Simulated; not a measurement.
# Sc3B2: one candidate structure, part 3 of 3

Aim: relax Sc3B2 from this start, A-type sesquioxide type (P-3m1, No. 164), and see where it ends.

DFT r2SCAN, scalar-relativistic, plane waves, PAW. Earlier steps stand in the parts before.

## (4) Full relaxation

The input, input.yaml:

```yaml
crystal:
  lattice:
    - [4.1661745108, 0.0, 0.0]
    - [-2.0830872554, 3.6080129629, 0.0]
    - [0.0, 0.0, 5.2852730665]
  atoms:
    - { symbol: Sc, position: [0.0, 0.0, 0.0] }
    - { symbol: Sc, position: [0.3333333333, 0.6666666667, 0.6737051586] }
    - { symbol: Sc, position: [0.6666666667, 0.3333333333, 0.3262948414] }
    - { symbol: B, position: [0.3333333333, 0.6666666667, 0.2022935037] }
    - { symbol: B, position: [0.6666666667, 0.3333333333, 0.7977064963] }
basis:
  ecutwfc: 500
kpoints:
  mp_grid: { grid: [12, 12, 8] }
hamiltonian:
  xc: r2scan
scf:
  occupations: { method: gaussian, width: 0.1 }
output:
  forces: true
  stress: true
  eigenvalues: true
relax:
  adjacent_minimum: "off"
  f_tol: 0.01
  max_steps: 80
  cell: { stress_tol: 0.05 }
```

Launch:

```
$ dft run input.yaml --threads 1 --pin off --max-ram 2560MiB --backend cpu --events-out ev --progress --plain --runs-dir out
```

Output:

```text
Warning: RAYON_NUM_THREADS=1 ignored (pool sized by the plan → 1); use --threads N
Engine: dft, aarch64-unknown-linux-gnu
Pseudopotentials: kind: paw
Pseudopotential: Sc, paw, valence charge 11, recommended cutoff 500 eV (meta_gga), Sc.paw
Pseudopotential: B, paw, valence charge 3, recommended cutoff 500 eV (meta_gga), B.paw
Functional definition: r2SCAN
  parameter k0 = 0.174
  parameter k1 = 0.065
  parameter a1 = 4.9479
  exchange = r2scan_x(k0 = k0, k1 = k1, a1 = a1)
  correlation = r2scan_c
Crystal: 5 atoms, lattice volume = 79.446 Å³
Basis set: ecut = 500 eV, 2029 PW (Γ), exchange–correlation on 128×128×160 points (64 copies of the dense FFT grid, shifted against one another)
Bands: 25, of which v1, the nominal top of the filled ones, is band 20 counted from 1 (19 counted from 0)
Symmetry: 12 space group operations
Space group: P-3m1 (ITA 164), of the structure as read, at distance tolerance 4.3e-5 Å
k-points: 131 of 1152
Non-local potential: Sc, projectors of the file, l = 0: 3, l = 1: 2, l = 2: 3, l = 3: 1
Non-local potential: B, projectors of the file, l = 0: 2, l = 1: 2, l = 2: 1
PAW form: soft (Blöchl's): semilocal exchange-correlation on the pseudo side does not see the compensation charge
PAW frozen core: Sc, regenerated for the run's functional (the file was generated under x = pbe(κ = 0.804, μ = 0.2195149727645171), c = pbe(β = 0.06672455060314922))
PAW frozen core: B, regenerated for the run's functional (the file was generated under x = pbe(κ = 0.804, μ = 0.2195149727645171), c = pbe(β = 0.06672455060314922))
PAW one-centre angular grid: Sc, 590 points (default); XC on 160 Gauss nodes
PAW one-centre angular grid: B, 302 points (default); XC on 160 Gauss nodes
Initial density: superposition of atomic densities (neutral atoms: chi_scale 0, normalization atom), corrected by the library's trained network
Initial wavefunctions: pseudopotential atomic-orbital guess
Functional: x = r2scan, c = r2scan; τ floored in thin density (d = 2e-4 eV/Å³)
SCF iter   1: F=—  HF=-6735.560287 eV  |F-HF|=—  |Δ(HF+E_count)|=         —  Δρ=1.12e-2  dr2=1.26e-1  dr2_τ=1.63e-1  ethr=1.77e-3  ⟨swp⟩=4.6  Hψ=13836  notcnv=0
preconditioner: auto → Kerker (q_TF=auto, 2.423 Å⁻¹)  [metal: Δε(μ)=0.020 eV  Ē_g=4.706 eV  σ=0.100 eV  W_gap=0.11  n_scr=22 (ndim 8)  ℏωp=16.1 eV  f_vac=0.000  D(μ)=4.26/eV (n_scr^D=40)]
SCF iter   2: F=—  HF=-6735.667927 eV  |F-HF|=—  |Δ(HF+E_count)|=   1.08e-1  Δρ=4.76e-3  dr2=2.14e-2  dr2_τ=9.30e-4  ethr=3.22e-4  ⟨swp⟩=3.0  Hψ=7321  notcnv=0  defer=107
SCF iter   3: F=—  HF=-6735.667652 eV  |F-HF|=—  |Δ(HF+E_count)|=   2.75e-4  Δρ=1.48e-3  dr2=1.18e-3  dr2_τ=1.19e-4  ethr=5.48e-5  ⟨swp⟩=2.0  Hψ=4065  notcnv=0  defer=107
SCF iter   4: F=—  HF=-6735.668626 eV  |F-HF|=—  |Δ(HF+E_count)|=   9.74e-4  Δρ=5.10e-4  dr2=2.49e-4  dr2_τ=6.04e-6  ethr=3.04e-6  ⟨swp⟩=2.0  Hψ=4127  notcnv=0  defer=107
SCF iter   5: F=—  HF=-6735.668802 eV  |F-HF|=—  |Δ(HF+E_count)|=   1.76e-4  Δρ=1.06e-4  dr2=1.28e-5  dr2_τ=2.77e-7  ethr=6.38e-7  ⟨swp⟩=2.0  Hψ=4176  notcnv=0  defer=107
SCF iter   6: F=—  HF=-6735.668825 eV  |F-HF|=—  |Δ(HF+E_count)|=   2.28e-5  Δρ=5.89e-5  dr2=4.83e-6  dr2_τ=4.46e-8  ethr=3.27e-8  ⟨swp⟩=2.8  Hψ=5834  notcnv=0  defer=107
SCF iter   7: F=—  HF=-6735.668827 eV  |F-HF|=—  |Δ(HF+E_count)|=   2.36e-6  Δρ=2.06e-5  dr2=6.98e-7  dr2_τ=1.07e-8  ethr=1.24e-8  ⟨swp⟩=2.0  Hψ=4172  notcnv=0  defer=107
SCF iter   8: F=—  HF=-6735.668827 eV  |F-HF|=—  |Δ(HF+E_count)|=   4.92e-7  Δρ=8.02e-6  dr2=1.07e-7  dr2_τ=3.15e-9  ethr=1.79e-9  ⟨swp⟩=2.0  Hψ=4169  notcnv=0  defer=107
SCF iter   9: F=-6735.668827 eV  HF=-6735.668827 eV  |F-HF|=3.03e-9  |Δ(HF+E_count)|=   2.58e-8  Δρ=2.64e-6  dr2=7.41e-9  dr2_τ=2.28e-10  ethr=2.56e-10  ⟨swp⟩=7.9  Hψ=11655  notcnv=0
SCF 1 converged in 9 iterations: F = -6735.668827 eV  dr2 = 7.41e-9
relax step   1: F+E_penalty+E_count = -6735.66882747 eV  Δ(F+E_penalty+E_count) = +0.000e0 eV  max|allowed force component| = 1.401e-2 eV/Å  Δτ_max = 0.0000 Å  P = +0.374 GPa  Ω = 79.446 Å³  (9 SCF iters, dr2 threshold 1.00e-7 eV, accepted)
Crystal: 5 atoms, lattice volume = 80.031 Å³
Basis set: ecut = 500 eV, 2065 PW (Γ), exchange–correlation on 128×128×160 points (64 copies of the dense FFT grid, shifted against one another)
Initial density: handed on by an earlier stage of this run
Initial wavefunctions: those handed on with the density
iter 1 solved again at ethr=1.19e-6 eV; its pass at ethr=3.10e-3 eV (dr2=4.64e-4 eV) is discarded
SCF iter   1: F=—  HF=-6735.664704 eV  |F-HF|=—  |Δ(HF+E_count)|=         —  Δρ=6.16e-4  dr2=4.07e-4  dr2_τ=4.86e-3  ethr=1.19e-6  ⟨swp⟩=2.0  Hψ=18508  notcnv=0
preconditioner: auto → Kerker (q_TF=auto, 2.420 Å⁻¹)  [metal: Δε(μ)=0.008 eV  Ē_g=4.573 eV  σ=0.100 eV  W_gap=0.04  n_scr=22 (ndim 8)  ℏωp=16.1 eV  f_vac=0.000  D(μ)=4.66/eV (n_scr^D=52)]
SCF iter   2: F=—  HF=-6735.668654 eV  |F-HF|=—  |Δ(HF+E_count)|=   3.95e-3  Δρ=3.47e-4  dr2=1.36e-4  dr2_τ=4.08e-6  ethr=1.04e-6  ⟨swp⟩=2.0  Hψ=5849  notcnv=0
SCF iter   3: F=—  HF=-6735.668656 eV  |F-HF|=—  |Δ(HF+E_count)|=   1.81e-6  Δρ=7.46e-5  dr2=5.53e-6  dr2_τ=1.09e-6  ethr=3.49e-7  ⟨swp⟩=2.0  Hψ=4275  notcnv=0
SCF iter   4: F=—  HF=-6735.668659 eV  |F-HF|=—  |Δ(HF+E_count)|=   2.83e-6  Δρ=3.91e-5  dr2=1.92e-6  dr2_τ=4.92e-8  ethr=1.42e-8  ⟨swp⟩=2.0  Hψ=4315  notcnv=0
SCF iter   5: F=-6735.668659 eV  HF=-6735.668659 eV  |F-HF|=1.05e-8  |Δ(HF+E_count)|=   8.19e-7  Δρ=7.82e-6  dr2=9.52e-8  dr2_τ=3.01e-9  ethr=1.14e-9  ⟨swp⟩=2.7  Hψ=11025  notcnv=0
SCF 2 converged in 5 iterations: F = -6735.668659 eV  dr2 = 9.52e-8
relax step   2: F+E_penalty+E_count = -6735.66865938 eV  Δ(F+E_penalty+E_count) = +1.681e-4 eV  max|allowed force component| = 1.315e-2 eV/Å  Δτ_max = 0.0058 Å  P = -0.318 GPa  Ω = 80.031 Å³  energy of the carried Pulay correction = -2.735e-4 eV  (5 SCF iters, dr2 threshold 4.46e-7 eV, accepted)
Crystal: 5 atoms, lattice volume = 79.756 Å³
iter 1 solved again at ethr=2.68e-7 eV; its pass at ethr=3.10e-3 eV (dr2=1.04e-4 eV) is discarded
SCF iter   1: F=—  HF=-6735.668297 eV  |F-HF|=—  |Δ(HF+E_count)|=         —  Δρ=2.77e-4  dr2=9.01e-5  dr2_τ=9.68e-4  ethr=2.68e-7  ⟨swp⟩=2.0  Hψ=18228  notcnv=0
preconditioner: auto → Kerker (q_TF=auto, 2.422 Å⁻¹)  [metal: Δε(μ)=0.006 eV  Ē_g=4.591 eV  σ=0.100 eV  W_gap=0.03  n_scr=22 (ndim 8)  ℏωp=16.1 eV  f_vac=0.000  D(μ)=4.64/eV (n_scr^D=52)]
SCF iter   2: F=—  HF=-6735.669137 eV  |F-HF|=—  |Δ(HF+E_count)|=   8.40e-4  Δρ=1.55e-4  dr2=2.95e-5  dr2_τ=8.62e-7  ethr=2.31e-7  ⟨swp⟩=2.0  Hψ=5849  notcnv=0
SCF iter   3: F=—  HF=-6735.669138 eV  |F-HF|=—  |Δ(HF+E_count)|=   6.56e-7  Δρ=3.43e-5  dr2=1.43e-6  dr2_τ=2.30e-7  ethr=7.56e-8  ⟨swp⟩=2.0  Hψ=4276  notcnv=0
SCF iter   4: F=—  HF=-6735.669138 eV  |F-HF|=—  |Δ(HF+E_count)|=   5.01e-7  Δρ=1.73e-5  dr2=3.93e-7  dr2_τ=1.23e-8  ethr=6.59e-10  ⟨swp⟩=5.1  Hψ=13093  notcnv=0
SCF iter   5: F=-6735.669139 eV  HF=-6735.669139 eV  |F-HF|=1.45e-8  |Δ(HF+E_count)|=   1.63e-7  Δρ=4.73e-6  dr2=3.87e-8  dr2_τ=1.93e-9  ethr=6.59e-10  ⟨swp⟩=4.2  Hψ=10349  notcnv=0
SCF 3 converged in 5 iterations: F = -6735.669139 eV  dr2 = 3.87e-8
relax step   3: F+E_penalty+E_count = -6735.66913856 eV  Δ(F+E_penalty+E_count) = -4.792e-4 eV  max|allowed force component| = 5.560e-4 eV/Å  Δτ_max = 0.0031 Å  P = -0.005 GPa  Ω = 79.756 Å³  energy of the carried Pulay correction = -1.452e-4 eV  (5 SCF iters, dr2 threshold 2.57e-7 eV, accepted)
Initial wavefunctions: pseudopotential atomic-orbital guess (no wavefunctions were taken with the density)
iter 1 solved again at ethr=1.98e-9 eV; its pass at ethr=3.10e-3 eV (dr2=7.73e-7 eV) is discarded
SCF iter   1: F=—  HF=-6735.669289 eV  |F-HF|=—  |Δ(HF+E_count)|=         —  Δρ=1.12e-5  dr2=4.71e-8  dr2_τ=8.57e-8  ethr=1.98e-9  ⟨swp⟩=4.2  Hψ=24322  notcnv=0
preconditioner: auto → Kerker (q_TF=auto, 2.422 Å⁻¹)  [metal: Δε(μ)=0.006 eV  Ē_g=4.588 eV  σ=0.100 eV  W_gap=0.04  n_scr=22 (ndim 8)  ℏωp=16.1 eV  f_vac=0.000  D(μ)=4.65/eV (n_scr^D=52)]
SCF iter   2: F=—  HF=-6735.669289 eV  |F-HF|=—  |Δ(HF+E_count)|=   4.47e-7  Δρ=6.06e-6  dr2=1.48e-8  dr2_τ=4.11e-9  ethr=1.21e-10  ⟨swp⟩=2.3  Hψ=3950  notcnv=0
SCF iter   3: F=—  HF=-6735.669289 eV  |F-HF|=—  |Δ(HF+E_count)|=   1.25e-8  Δρ=1.30e-6  dr2=2.72e-9  dr2_τ=1.18e-10  ethr=3.79e-11  ⟨swp⟩=2.3  Hψ=4642  notcnv=0
SCF iter   4: F=—  HF=-6735.669289 eV  |F-HF|=—  |Δ(HF+E_count)|=   1.13e-9  Δρ=5.97e-7  dr2=1.96e-10  dr2_τ=3.39e-11  ethr=6.96e-12  ⟨swp⟩=2.0  Hψ=4180  notcnv=0
SCF iter   5: F=-6735.669289 eV  HF=-6735.669289 eV  |F-HF|=1.91e-11  |Δ(HF+E_count)|=  3.42e-10  Δρ=1.17e-7  dr2=2.30e-11  dr2_τ=5.54e-13  ethr=1.00e-12  ⟨swp⟩=5.1  Hψ=10837  notcnv=0
SCF 4 converged in 5 iterations: F = -6735.669289 eV  dr2 = 2.30e-11
relax step   4: F+E_penalty+E_count = -6735.66928875 eV  Δ(F+E_penalty+E_count) = -1.502e-4 eV  max|allowed force component| = 4.533e-4 eV/Å  Δτ_max = 0.0000 Å  P = -0.004 GPa  Ω = 79.756 Å³  stress off target by 3.93e-2 GPa  SCF on the basis re-selected at this cell (its energy is not comparable with the rows above)  (5 SCF iters)
basis re-selected at this cell: Δ(F+E_penalty+E_count) = -1.502e-4 eV, ΔP = +0.001 GPa vs the last step (what re-selecting the basis moved, of the pressure what is left beyond the Pulay correction that the steps carried, after the strain that the cell walked since its last selection, with what the two solves' SCF thresholds leave and, on support functions, any second-order correction that the steps lacked; it is no measure of the basis error at this ecutwfc). This SCF's stress stands 3.93e-2 GPa from its target on what of the cell is left free (relax.cell.stress_tol is 5.00e-2 GPa) and its largest allowed force component is 4.53e-4 eV/Å (relax.f_tol is 1.00e-2 eV/Å): within both
SCF converged after 5 iterations
Free energy (F): -6735.669289 eV
Harris-Foulkes:  -6735.669289 eV  (|F-HF|=1.91e-11)
Internal energy: -6735.646055 eV  (E = F + TS)
E sigma→0 (E₀):  -6735.657672 eV
Entropy (-TS):   -0.023234 eV (-4.647 meV/atom)
Fermi energy:    10.111200 eV
--- Per-component energies (eV) ---
  E_band       = -474.115560
  E_kinetic    = 875.793460
  E_local      = -2468.752089  (includes V_loc(G=0)·N_el)
  E_nonlocal   = 266.821699
  E_hartree    = 848.485898
  E_xc         = -363.817239
  E_vxc        = -507.135380  (∫ρ·V_xc dr)
  E_paw        = -3051.570101  (= ΣΔE_a)
  E_vpaw       = -369.214013  (= ΣTr[D̂ρ^β])
  E_aug_tail   = 0.000012  (compensation charges beyond the density's cutoff)
  E_vtau       = 31.398960  (kinetic-family band-sum trace: ∫τ·v_τ [+ j·A + Jᵃ·Aᵃ] dr)
  E_ewald      = -2841.855335
  E_core_change = -0.752360  (= ΣΔE_core)
  E_smearing   = -0.023234  (= −TS)
  E_closure    = -0.000000  (closes the sum)
  Σ components = -6735.669289   (vs F -6735.669289, Δ=0.00e0)
--- Forces (eV/Å), atoms counted from 1 ---
  atom   1  Sc     0.00000000    -0.00000000     0.00000000
  atom   2  Sc    -0.00000000     0.00000000    -0.00026816
  atom   3  Sc    -0.00000000    -0.00000000     0.00026816
  atom   4  B      0.00000000     0.00000000    -0.00045334
  atom   5  B     -0.00000000    -0.00000000     0.00045334
  max |Σ_I F_I| component: 6.48e-17 eV/Å
--- Stress (GPa, compression-positive) ---
        0.013482       0.000000       0.000000
       -0.000000       0.013482       0.000000
        0.000000      -0.000000      -0.039311
  P = ⅓ Tr σ = -0.0041 GPa (-0.041 kbar)
--- Band table (eV; the first three rows and the last of 131) ---
  k-point 0: bands = ["-41.1574", "-40.9866", "-40.9450", "-18.9018", "-18.8331", "-18.8331", "-18.7654", "-18.7243", "-18.7243", "-18.5075", "-18.5075", "-18.5063", "1.5458", "4.5202", "7.2818", "8.1541", "8.1541", "9.3550", "9.3550", "10.2572", "10.2572", "12.6312", "12.6329", "13.5661", "13.5661"]
  k-point 1: bands = ["-41.1561", "-40.9922", "-40.9407", "-18.9061", "-18.8409", "-18.8409", "-18.7534", "-18.7105", "-18.7105", "-18.5147", "-18.5136", "-18.5136", "1.6255", "4.4198", "7.2869", "8.0670", "8.0670", "9.4114", "9.4114", "10.3574", "10.3574", "12.1461", "12.6268", "13.0706", "13.0706"]
  k-point 2: bands = ["-41.1527", "-41.0034", "-40.9329", "-18.9147", "-18.8555", "-18.8555", "-18.7225", "-18.6785", "-18.6785", "-18.5383", "-18.5309", "-18.5309", "1.8496", "4.1335", "7.3327", "7.8960", "7.8960", "9.5064", "9.5064", "10.6049", "10.6049", "11.4213", "12.6098", "12.7377", "12.7377"]
  k-point 130: bands = ["-41.1245", "-40.9795", "-40.9795", "-19.0077", "-19.0003", "-19.0003", "-18.5974", "-18.5880", "-18.5880", "-18.5638", "-18.5409", "-18.5409", "4.0894", "4.0894", "7.4179", "7.4179", "7.6044", "8.9696", "9.8133", "9.8133", "11.7116", "11.7116", "11.7797", "11.7878", "11.8778"]
--- Relaxed structure (3 steps of the walk, 3 accepted, 1 SCFs on fresh bases) ---
  F+E_penalty+E_count = -6735.66928875 eV   max|allowed force component| = 4.533e-4 eV/Å   (the final SCF, on the basis selected at the relaxed cell)
  cell:  # Å, volume = 79.7559 Å³
    - [4.173115411557537, -1.9908979882151224e-33, 1.0303614850282268e-18]
    - [-2.0865577057787683, 3.614023959333179, -5.151807425141154e-19]
    - [1.3071324284426487e-18, -3.3149600018145885e-33, 5.288241335234544]
  atoms:
    - { symbol: Sc, position: [7.537128240136282e-35, -2.0017215474733416e-36, -6.564366511059271e-20] }
    - { symbol: Sc, position: [0.3333333333333333, 0.6666666666666666, 0.6743058638163424] }
    - { symbol: Sc, position: [0.6666666666666666, 0.3333333333333333, 0.32569413618365756] }
    - { symbol: B, position: [0.3333333333333333, 0.6666666666666666, 0.20279778938275395] }
    - { symbol: B, position: [0.6666666666666666, 0.3333333333333333, 0.797202210617246] }
```

Run time: 2.6 min. Hardware: 1 thread of Arm Neoverse V1, shared host; peak memory 0.72 GiB.

The steps of the relaxation:

```csv
step,E - E(step 1) (eV/cell),largest force component (eV/Å),pressure (GPa),volume (Å³)
1,0.0000,0.0140,0.37,79.45
2,0.0002,0.0132,-0.32,80.03
3,-0.0003,0.0006,-0.01,79.76
4,-0.0005,0.0005,0.00,79.76
```

Step 1 is the start. Step 4 repeats the geometry before it on a plane-wave basis chosen anew for that cell, so its energy need not be comparable with the rows above.

|  | before | after | change |
| --- | --- | --- | --- |
| a (Å) | 4.166 | 4.173 | +0.2 % |
| b (Å) | 4.166 | 4.173 | +0.2 % |
| c (Å) | 5.285 | 5.288 | +0.1 % |
| volume (Å³/atom) | 15.89 | 15.95 | +0.4 % |
| shortest distance (Å) | 2.492 | 2.493 | +0.1 % |
| space group (0.01 Å) | P-3m1 | P-3m1 | same |

Forces and stress were held to the start's 12 operations: a distortion of lower symmetry was not tested.

## (5) Changing settings: mp_grid.shift [0.5, 0.5, 0.5]

The input, input.yaml:

```yaml
crystal:
  lattice:
    - [4.1731154116, 0.0, 0.0]
    - [-2.0865577058, 3.6140239593, 0.0]
    - [0.0, 0.0, 5.2882413352]
  atoms:
    - { symbol: Sc, position: [0.0, 0.0, 0.0] }
    - { symbol: Sc, position: [0.3333333333, 0.6666666667, 0.6743058638] }
    - { symbol: Sc, position: [0.6666666667, 0.3333333333, 0.3256941362] }
    - { symbol: B, position: [0.3333333333, 0.6666666667, 0.2027977894] }
    - { symbol: B, position: [0.6666666667, 0.3333333333, 0.7972022106] }
basis:
  ecutwfc: 500
kpoints:
  mp_grid: { grid: [12, 12, 8], shift: [0.5, 0.5, 0.5] }
hamiltonian:
  xc: r2scan
scf:
  occupations: { method: gaussian, width: 0.1 }
output:
  forces: true
  eigenvalues: true
  stress: true
```

Launch:

```
$ dft run input.yaml --threads 1 --pin off --max-ram 2560MiB --backend cpu --events-out ev --progress --plain --runs-dir out
```

Output, cut to the lines that bear on the results:

```text
Warning: crystal.symmetry: narrowed to the stabiliser of the k-point mesh — unitary ops 12 → 4; excluded 8 operations that carry a point of the 12×12×8 mesh (shift [0.5, 0.5, 0.5]) off the mesh (the run samples exactly the mesh kpoints.mp_grid names, as under crystal.symmetry.detect: [...]
Warning: RAYON_NUM_THREADS=1 ignored (pool sized by the plan → 1); use --threads N
[...]
[... 3 set-up lines as earlier in the session ...]
[...]
Fermi energy:    10.111552 eV
[...]
--- Forces (eV/Å), atoms counted from 1 ---
  atom   1  Sc     0.00000000     0.00000000     0.00000000
  atom   2  Sc    -0.00059510     0.00034358    -0.00326409
  atom   3  Sc     0.00059510    -0.00034358     0.00326409
  atom   4  B      0.00091177    -0.00052641    -0.00208689
  atom   5  B     -0.00091177     0.00052641     0.00208689
[...]
--- Stress (GPa, compression-positive) ---
       -0.001500       0.013736       0.012704
        0.013736       0.014361      -0.007335
        0.012704      -0.007335      -0.024718
  P = ⅓ Tr σ = -0.0040 GPa (-0.040 kbar)
--- Band table (eV; the first three rows and the last of 312) ---
[... band rows left out ...]
[...]
```

Wall time 98 s (1 thread of Arm Neoverse V1, shared host); peak memory 0.96 GiB.

| run | ending | energy change | pressure (GPa) | gap (eV) | force (eV/Å) | cycles | time |
| --- | --- | --- | --- | --- | --- | --- | --- |
| step 4 | converged | 0 | 0.0 | 0.00 | 0.00 | - | 2.6 min |
| variant | converged | -0.2 meV/atom | 0.0 | 0.00 | 0.00 | 8 | 98 s |

Changing the k-point mesh hardly moves the energy: -0.2 meV/atom.

## (6) Results

This closing draws on all 3 parts. Changes of volume or cell count from the first structure of part 1.

| quantity | value |
| --- | --- |
| cell | a = 4.173 Å, b = 4.173 Å, c = 5.288 Å, α = 90.00°, β = 90.00°, γ = 120.00° |
| space group | P-3m1 (No. 164) |
| volume | 15.95 Å³/atom |
| gap on the mesh | none (metal) |

The space group stayed P-3m1, and from the first guess the volume went from 13.86 to 15.95 Å³/atom.
